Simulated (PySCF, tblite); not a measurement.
# C2H8GeO2SSi: geometry, infrared bands and NMR shifts

Aim: predict the infrared bands and NMR shifts of C2H8GeO2SSi (`[SiH3]S[C@@H]1C[O][GeH2][O]1`).

The runs use tblite 0.8.0 and PySCF 2.14.0, with density-fitted response routines of our own; the level of theory stands in each step. All values are computed, except where a source is named. Atoms are numbered from 0 throughout.

## (1) The starting structure

15 atoms, charge 0, multiplicity 1; geometry from: force field or distance geometry start.

Bonds of the start (Å): Si0–S1 2.17, S1–C2 1.82, C2–C3 1.56, C3–O4 1.41, O4–Ge5 1.76, Ge5–O6 1.78, O6–C2 1.40, Si0–H7 1.46, Si0–H8 1.47, Si0–H9 1.48, C2–H10 1.11, C3–H11 1.10, C3–H12 1.10, Ge5–H13 1.55, Ge5–H14 1.56.

## (2) Relaxing the molecule with GFN2-xTB

The job: settings as JSON, then the geometry in Å.

```
{"job": {"kind": "relax", "xc": "GFN2-xTB", "basis": "xTB"}, "charge": 0, "multiplicity": 1}
Si     2.605200    -0.943300     0.654600
S      1.699000     0.350200    -0.835300
C     -0.011700    -0.067100    -0.382500
C     -0.981800     0.527700    -1.455100
O     -2.302700     0.525400    -0.966600
Ge    -2.073500     0.730900     0.769500
O     -0.320200     0.454400     0.881700
H      2.175600    -2.323700     0.428800
H      4.066100    -0.860900     0.555400
H      2.172600    -0.515500     2.003300
H     -0.143800    -1.172600    -0.372900
H     -0.689800     1.558900    -1.702900
H     -0.933700    -0.089100    -2.362800
H     -2.843900    -0.353800     1.555400
H     -2.421700     2.186400     1.207400
```

Run with:

```
$ OMP_NUM_THREADS=1 python probes_run.py task.json out
```

The driver reads the jobs from task.json and runs them one after another.

The program printed:

```text
step      E/eV     max force
  0    -638.13761    2.004
  1    -638.24056    1.212
  2    -638.33865    0.494
  3    -638.35254    0.321
  4    -638.37124    0.196
  5    -638.37453    0.195
  6    -638.38504    0.135
  7    -638.38637    0.111
  8    -638.38870    0.109
  9    -638.39081    0.148
 10    -638.39380    0.164
 11    -638.39614    0.122
 12    -638.39782    0.088
 13    -638.39911    0.105
 14    -638.40078    0.122
 15    -638.40296    0.132
 16    -638.40544    0.119
 17    -638.40772    0.102
 18    -638.40966    0.115
 19    -638.41140    0.103
 20    -638.41323    0.105
 21    -638.41550    0.114
 22    -638.41836    0.138
 23    -638.42160    0.213
 24    -638.42479    0.222
 25    -638.42756    0.152
 26    -638.42966    0.094
 27    -638.43118    0.097
 28    -638.43262    0.126
 29    -638.43427    0.147
 30    -638.43601    0.117
 31    -638.43747    0.079
 32    -638.43848    0.086
 33    -638.43899    0.107
 34    -638.43971    0.079
 35    -638.44024    0.048
 36    -638.44082    0.065
 37    -638.44127    0.060
 38    -638.44183    0.057
 39    -638.44229    0.045
 40    -638.44264    0.046
 41    -638.44292    0.049
 42    -638.44326    0.051
 43    -638.44368    0.052
 44    -638.44415    0.052
 45    -638.44461    0.058
 46    -638.44507    0.060
 47    -638.44556    0.055
 48    -638.44612    0.050
 49    -638.44675    0.059
 50    -638.44748    0.059
 51    -638.44837    0.093
 52    -638.44935    0.103
 53    -638.45017    0.072
 54    -638.45056    0.080
 55    -638.45094    0.078
 56    -638.45126    0.065
 57    -638.45214    0.053
 58    -638.45285    0.085
 59    -638.45394    0.097
 60    -638.45478    0.074
 61    -638.45574    0.090
 62    -638.45695    0.092
 63    -638.45826    0.097
 64    -638.45936    0.084
 65    -638.46022    0.077
 66    -638.46098    0.079
 67    -638.46180    0.075
 68    -638.46263    0.079
 69    -638.46330    0.073
 70    -638.46384    0.073
 71    -638.46449    0.057
 72    -638.46524    0.053
 73    -638.46590    0.050
 74    -638.46630    0.045
 75    -638.46659    0.039
 76    -638.46694    0.050
 77    -638.46746    0.049
 78    -638.46804    0.058
 79    -638.46852    0.055
 80    -638.46889    0.069
 81    -638.46949    0.059
 82    -638.47086    0.068
 83    -638.47171    0.067
 84    -638.47276    0.073
 85    -638.47364    0.076
 86    -638.47511    0.120
 87    -638.47694    0.154
 88    -638.47844    0.267
 89    -638.48238    0.127
 90    -638.48665    0.095
 91    -638.48995    0.148
 92    -638.49206    0.124
 93    -638.49427    0.093
 94    -638.49600    0.114
 95    -638.49735    0.102
 96    -638.49905    0.098
 97    -638.50114    0.114
 98    -638.50425    0.115
 99    -638.50673    0.127
100    -638.50655    0.195
101    -638.50887    0.071
102    -638.50923    0.059
103    -638.50971    0.046
104    -638.51006    0.048
105    -638.51071    0.061
106    -638.51149    0.070
107    -638.51248    0.075
108    -638.51337    0.074
109    -638.51416    0.067
110    -638.51492    0.072
111    -638.51591    0.086
112    -638.51732    0.097
113    -638.51903    0.097
114    -638.52051    0.103
115    -638.52151    0.086
116    -638.52229    0.078
117    -638.52308    0.069
118    -638.52472    0.111
119    -638.52615    0.124
120    -638.52765    0.097
121    -638.52857    0.081
122    -638.52924    0.075
123    -638.52980    0.063
124    -638.53056    0.076
125    -638.53184    0.083
126    -638.53333    0.085
127    -638.53484    0.069
128    -638.53603    0.052
129    -638.53671    0.065
130    -638.53716    0.059
131    -638.53754    0.062
132    -638.53790    0.059
133    -638.53824    0.046
134    -638.53852    0.043
135    -638.53908    0.040
136    -638.53936    0.044
137    -638.53969    0.037
138    -638.53990    0.033
139    -638.54007    0.024
140    -638.54019    0.025
141    -638.54025    0.018
142    -638.54031    0.020
143    -638.54036    0.021
144    -638.54043    0.024
145    -638.54050    0.026
146    -638.54056    0.019
147    -638.54061    0.013
148    -638.54064    0.011
149    -638.54067    0.016
150    -638.54072    0.020
151    -638.54080    0.026
152    -638.54091    0.028
153    -638.54103    0.029
154    -638.54113    0.028
155    -638.54120    0.022
156    -638.54126    0.021
157    -638.54132    0.021
158    -638.54136    0.015
159    -638.54138    0.011
160    -638.54139    0.007
```

Along the way: (not every step is listed)

```csv
step,energy from step 0 (eV),largest force (eV/Å)
0,0.0000,2.0042
1,-0.1029,1.2123
2,-0.2010,0.4936
3,-0.2149,0.3207
4,-0.2336,0.1957
5,-0.2369,0.1949
6,-0.2474,0.1352
7,-0.2488,0.1115
8,-0.2511,0.1088
22,-0.2808,0.1376
36,-0.3032,0.0646
50,-0.3099,0.0589
64,-0.3217,0.0844
78,-0.3304,0.0585
92,-0.3545,0.1241
106,-0.3739,0.0697
120,-0.3900,0.0965
134,-0.4009,0.0427
148,-0.4030,0.0114
155,-0.4036,0.0219
156,-0.4036,0.0209
157,-0.4037,0.0205
158,-0.4038,0.0151
159,-0.4038,0.0114
160,-0.4038,0.0066
```

Distances of close pairs at the start and the end, largest changes first:

```csv
bond,before (Å),after (Å),change (Å)
Ge5–H14,1.559,1.504,-0.055
Ge5–H13,1.545,1.501,-0.044
C2–C3,1.564,1.532,-0.032
Si0–S1,2.171,2.148,-0.024
C2–H10,1.113,1.094,-0.020
Si0–H9,1.480,1.460,-0.020
C2–O6,1.402,1.386,-0.016
Ge5–O6,1.779,1.792,+0.014
```

The next job starts from the end point, and lists it.

## (3) Harmonic vibrations with GFN2-xTB

The job: settings as JSON, then the geometry in Å.

```
{"job": {"kind": "ir", "xc": "GFN2-xTB", "basis": "xTB"}, "charge": 0, "multiplicity": 1}
Si     2.267742    -0.603581     1.003537
S      1.483052     0.521067    -0.649359
C     -0.076282    -0.414513    -0.825645
C     -1.081741     0.427797    -1.616295
O     -1.779963     1.261596    -0.717165
Ge    -1.613934     0.686091     0.942565
O     -0.602729    -0.700066     0.424315
H      2.072282    -2.011271     0.683185
H      3.664508    -0.202170     0.994458
H      1.589464    -0.213961     2.236397
H      0.159612    -1.350336    -1.340486
H     -0.567268     1.053701    -2.347943
H     -1.787848    -0.233521    -2.129591
H     -2.860720     0.098643     1.537658
H     -0.870590     1.688513     1.782457
```

The program printed:

```text
mode    cm-1     km/mol
  1      48.1      4.69
  2      65.1      4.02
  3     105.3      2.14
  4     141.5     14.32
  5     166.6      4.11
  6     288.7      3.86
  7     347.8     23.35
  8     397.5     22.52
  9     460.8      9.53
 10     474.0     93.85
 11     518.6     37.54
 12     532.2    137.22
 13     544.6     53.23
 14     578.7      7.17
 15     589.2     47.69
 16     601.9     30.19
 17     668.0     64.14
 18     744.2    121.42
 19     757.1     37.44
 20     767.9    317.18
 21     775.4    141.75
 22     786.4    360.21
 23     940.6     49.40
 24     998.3      6.84
 25    1044.3     23.55
 26    1092.1    183.80
 27    1184.2      2.79
 28    1217.5     29.39
 29    1241.9     22.19
 30    1297.8      5.06
 31    1466.8      4.64
 32    1929.4     96.14
 33    1972.9    488.26
 34    2282.5    231.56
 35    2317.7    188.26
 36    2357.6    210.11
 37    2917.7     32.64
 38    2930.9     59.04
 39    2976.8     20.49
```

The strongest bands and the atoms that carry them (share of the mass-weighted mode):

```csv
cm⁻¹,km/mol,atoms
768,317.2,"H9 23 %, H7 20 %, H13 12 %, C2 11 %"
775,141.8,"H9 36 %, H14 18 %, H13 17 %, H8 13 %"
786,360.2,"H8 22 %, H14 21 %, H9 21 %, H13 21 %"
1092,183.8,"C2 38 %, C3 22 %, O6 20 %"
1973,488.3,"H13 79 %, H14 19 %"
2282,231.6,H9 96 %
2318,188.3,H7 96 %
2358,210.1,H8 97 %
```

## (4) Shielding tensors: PBE0/pcSseg-1

Same as in step 3 but for these lines:

```diff
@@ -1,2 +1,2 @@
-{"job": {"kind": "ir", "xc": "GFN2-xTB", "basis": "xTB"}, "charge": 0, "multiplicity": 1}
+{"job": {"kind": "nmr", "xc": "PBE0", "basis": "pcSseg-1"}, "charge": 0, "multiplicity": 1}
 Si     2.267742    -0.603581     1.003537
```

With the program's defaults for keys left out, this is: GIAO PBE0/pcSseg-1 NMR shielding, non-relativistic, gas phase.

The program printed:

```text
coarse grid: 60640 points
cycle   1  E = -2994.9435767134  dE =  3.158e-01  |g| = 1.263e+00  |ddm| = 3.718e+00
cycle   2  E = -2994.6334634182  dE =  3.101e-01  |g| = 1.808e+00  |ddm| = 2.010e+00
cycle   3  E = -2995.1324484586  dE = -4.990e-01  |g| = 2.249e-01  |ddm| = 1.433e+00
cycle   4  E = -2995.1405368507  dE = -8.088e-03  |g| = 7.596e-02  |ddm| = 2.149e-01
cycle   5  E = -2995.1413049393  dE = -7.681e-04  |g| = 8.816e-03  |ddm| = 7.034e-02
cycle   6  E = -2995.1413168777  dE = -1.194e-05  |g| = 4.850e-03  |ddm| = 1.261e-02
cycle   7  E = -2995.1413219077  dE = -5.030e-06  |g| = 1.165e-03  |ddm| = 5.115e-03
final grid: 124520 points
cycle   8  E = -2995.1413186007  dE =  4.122e-07  |g| = 1.957e-03  |ddm| = 2.810e-03
cycle   9  E = -2995.1413169792  dE =  1.622e-06  |g| = 3.554e-03  |ddm| = 4.104e-03
cycle  10  E = -2995.1413193037  dE = -2.325e-06  |g| = 9.585e-05  |ddm| = 2.663e-03
cycle  11  E = -2995.1413193058  dE = -2.029e-09  |g| = 2.318e-05  |ddm| = 1.076e-04
cycle  12  E = -2995.1413193059  dE = -1.005e-10  |g| = 5.364e-06  |ddm| = 1.825e-05
converged SCF energy = -2995.1413193059

GIAO shielding tensors (ppm)
atom      isotropic    diamagn.    paramagn.     s11        s22        s33       span
  0 Si     411.150     879.544    -468.393    370.356    414.030    449.065     78.709
  1 S      604.219    1059.495    -455.276    345.993    568.075    898.590    552.597
  2 C      102.579     248.787    -146.209     76.956    101.064    129.716     52.760
  3 C      109.670     244.528    -134.858     83.092    107.333    138.586     55.494
  4 O      312.940     401.091     -88.151    256.098    300.561    382.161    126.063
  5 Ge    1271.285    2757.706   -1486.420   1210.832   1217.789   1385.235    174.403
  6 O      246.733     403.268    -156.534    209.088    256.421    274.690     65.602
  7 H       26.994      29.362      -2.368     23.595     24.778     32.609      9.013
  8 H       27.328      28.691      -1.363     23.631     24.702     33.649     10.018
  9 H       27.260      29.825      -2.565     22.230     27.164     32.387     10.157
 10 H       26.005      31.843      -5.839     20.882     25.486     31.646     10.764
 11 H       27.371      29.601      -2.231     22.558     27.002     32.552      9.994
 12 H       27.431      29.261      -1.830     21.430     26.056     34.807     13.377
 13 H       26.094      28.470      -2.376     19.254     19.982     39.046     19.792
 14 H       25.666      28.891      -3.226     18.783     21.024     37.191     18.408
```

Run time: 67 s. Hardware: 1 thread of Arm Neoverse N1, shared host; peak memory 1 GiB.

The references, computed at this level on geometries of the same kind, shield at (ppm): 1H TMS 31.72, 13C TMS 186.9, 29Si TMS 349.2, 17O H2O 336.1, 33S CS2 504, 73Ge GeMe4 1331. Their shielding less the atom's gives the shift. The references are single molecules in the gas phase, so shifts against H2O, NH3, PH3, H3PO4 or CFCl3 are not on the usual liquid scales and can be off by tens of ppm. Atoms listed in one row are averaged.

```csv
atoms,environment,σ (ppm),δ (ppm)
C2,sp3 CH bonded to O and S,102.6,84.3
C3,sp3 CH2 bonded to O,109.7,77.3
H14,"hydrogen on a germanium bonded to 2 O, in a 5-membered ring",25.67,6.05
H10,hydrogen on an sp3 CH bonded to O and S,26.00,5.71
H13,"hydrogen on a germanium bonded to 2 O, in a 5-membered ring",26.09,5.62
"H7, H8, H9",hydrogen on a silicon bonded to S,27.19,4.52
H11,hydrogen on an sp3 CH2 bonded to O,27.37,4.35
H12,hydrogen on an sp3 CH2 bonded to O,27.43,4.29
Si0,"silicon bonded to S, 3 H",411.2,-62.0
S1,"sulfur bonded to C, Si",604,-100
O6,"oxygen bonded to C, Ge, in a 5-membered ring",246.7,89.3
O4,"oxygen bonded to C, Ge, in a 5-membered ring",312.9,23.1
Ge5,"germanium bonded to 2 O, 2 H, in a 5-membered ring",1271,60
```

Charges from the same density, by scheme (e):

```csv
atoms,Mulliken,IAO,Hirshfeld,ESP fit
Si0,0.51,0.56,0.28,0.35
S1,-0.28,-0.22,-0.11,-0.31
C2,-0.11,-0.01,0.03,0.02
C3,0.18,-0.07,-0.01,-0.07
O4,-0.70,-0.62,-0.26,-0.43
Ge5,0.91,1.05,0.50,0.75
O6,-0.68,-0.60,-0.23,-0.41
```

Mayer bond orders: Si0–S1 0.92, S1–C2 1.01, C2–C3 0.98, C3–O4 0.91, O4–Ge5 0.86, Ge5–O6 0.76, O6–C2 0.92.

Ring of atoms C2, C3, O4, Ge5, O6: NICS(0) -8.6, NICS(1) -3.4, NICS(1)zz -7.3 ppm (means of both faces).

## (5) Outcome

| quantity | value |
| --- | --- |
| strongest single infrared mode (GFN2-xTB) | 1973 cm⁻¹, 488 km/mol |
| zero-point energy (GFN2-xTB) | 57.9 kcal/mol |
| 13C shifts against TMS (PBE0/pcSseg-1) | 84.3, 77.3 ppm |
| 1H shifts against TMS (PBE0/pcSseg-1, means over atoms taken as alike) | 6.05, 5.71, 5.62, 4.52, 4.35, 4.29 ppm |
| 29Si shifts against TMS (PBE0/pcSseg-1) | -62.0 ppm |
| 33S shifts against CS2 (PBE0/pcSseg-1) | -100 ppm |
| 17O shifts against H2O (PBE0/pcSseg-1) | 89.3, 23.1 ppm |
| 73Ge shifts against GeMe4 (PBE0/pcSseg-1) | 60 ppm |

What this shows: The optimisation took 160 steps and gained 0.404 eV; among the close pairs (by a distance rule), Ge5–H14 changed most, from 1.559 to 1.504 Å. No mode is imaginary among the 39: a minimum at this level. The strongest single mode, at 1973 cm⁻¹, moves mainly H13. GFN2-xTB is a fitted tight-binding method: band positions and strengths are rough. Its intensities can rank the bands wrongly. At PBE0/pcSseg-1: The widest tensor belongs to S1: span 553 ppm, with a paramagnetic part of -455 ppm. Spin-orbit coupling is left out, which matters for shieldings and couplings at and beside the heavy atoms.
